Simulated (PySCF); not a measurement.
# C5H5Ce (Ce(Cp)2+): the cost of one run

Method: PBE0, Ce lcecp-1-SVP with ECP47, C def2-SVP, H def2-SVP; scalar-relativistic core potentials, no spin–orbit coupling; program: PySCF 2.14.0.

2 further runs of the same task are left out: 2 for a known fault of the program.

### 1 Starting geometry

11 atoms, charge 2, spin multiplicity 1.

Bond lengths: Ce1–C2 2.668 Å, Ce1–C3 2.668 Å, Ce1–C4 2.668 Å, Ce1–C5 2.668 Å, Ce1–C6 2.668 Å, C2–C3 1.422 Å, C2–C6 1.422 Å, C2–H7 1.091 Å, C3–C4 1.422 Å, C3–H8 1.091 Å, C4–C5 1.422 Å, C4–H9 1.091 Å, C5–C6 1.422 Å, C5–H10 1.091 Å, C6–H11 1.091 Å. Angles: C2–Ce1–C3 30.9°, C2–Ce1–C4 51.1°, C2–Ce1–C5 51.1°, C2–Ce1–C6 30.9°, C3–Ce1–C4 30.9°, C3–Ce1–C5 51.1°, C3–Ce1–C6 51.1°, C4–Ce1–C5 30.9°, C4–Ce1–C6 51.1°, C5–Ce1–C6 30.9°, Ce1–C2–C3 74.5°, Ce1–C2–C6 74.5°, Ce1–C2–H7 119.6°, C3–C2–C6 108.0°, C3–C2–H7 126.0°, C6–C2–H7 126.0°, Ce1–C3–C2 74.5°, Ce1–C3–C4 74.5° and more.

Geometry (Å):

```
Ce    0.00000    0.00000    0.00000
C     1.21000    0.00000    2.37730
C     0.37390    1.15080    2.37730
C    -0.97890    0.71120    2.37730
C    -0.97890   -0.71120    2.37730
C     0.37390   -1.15080    2.37730
H     2.30000    0.00000    2.42730
H     0.71070    2.18740    2.42730
H    -1.86070    1.35190    2.42730
H    -1.86070   -1.35190    2.42730
H     0.71070   -2.18740    2.42730
```

Formal oxidation states: Ce +3. Ligands: Cp is cyclopentadienyl. Each metal's 1 4f electrons lie in its core potential, so multiplicities, spins and levels count the valence alone.

### 2 SCF at the start, singlet

run.py (the lines that set the calculation) reads:

```python
mol = gto.M(atom='''
Ce     0.00000     0.00000     0.00000
C      1.21000     0.00000     2.37730
C      0.37390     1.15080     2.37730
C     -0.97890     0.71120     2.37730
C     -0.97890    -0.71120     2.37730
C      0.37390    -1.15080     2.37730
H      2.30000     0.00000     2.42730
H      0.71070     2.18740     2.42730
H     -1.86070     1.35190     2.42730
H     -1.86070    -1.35190     2.42730
H      0.71070    -2.18740     2.42730''',
    basis={'Ce': 'lcecp-1-SVP', 'C': 'def2-SVP', 'H': 'def2-SVP'},
    ecp={'Ce': 'lcecp-1-SVP'},
    charge=2, spin=0)
mf = dft.RKS(mol, xc='PBE0')
mf.grids.atom_grid = (50, 194)  # f atoms: unpruned, at least (60, 302)
mf = mf.density_fit()  # fitting sets: Ce AutoAux, C def2-universal-JKFIT, H def2-universal-JKFIT
mf.conv_tol = 1e-08; mf.max_cycle = 55
mf.kernel(dm0)  # dm0: free metal ions and neutral atoms
```

Launch:

```console
> OMP_NUM_THREADS=2 python run.py
```

Q: Estimate wall time and peak memory on 2 threads of Arm Neoverse V1, shared host.

About 9.5 s, with a peak of 0.75 GiB.
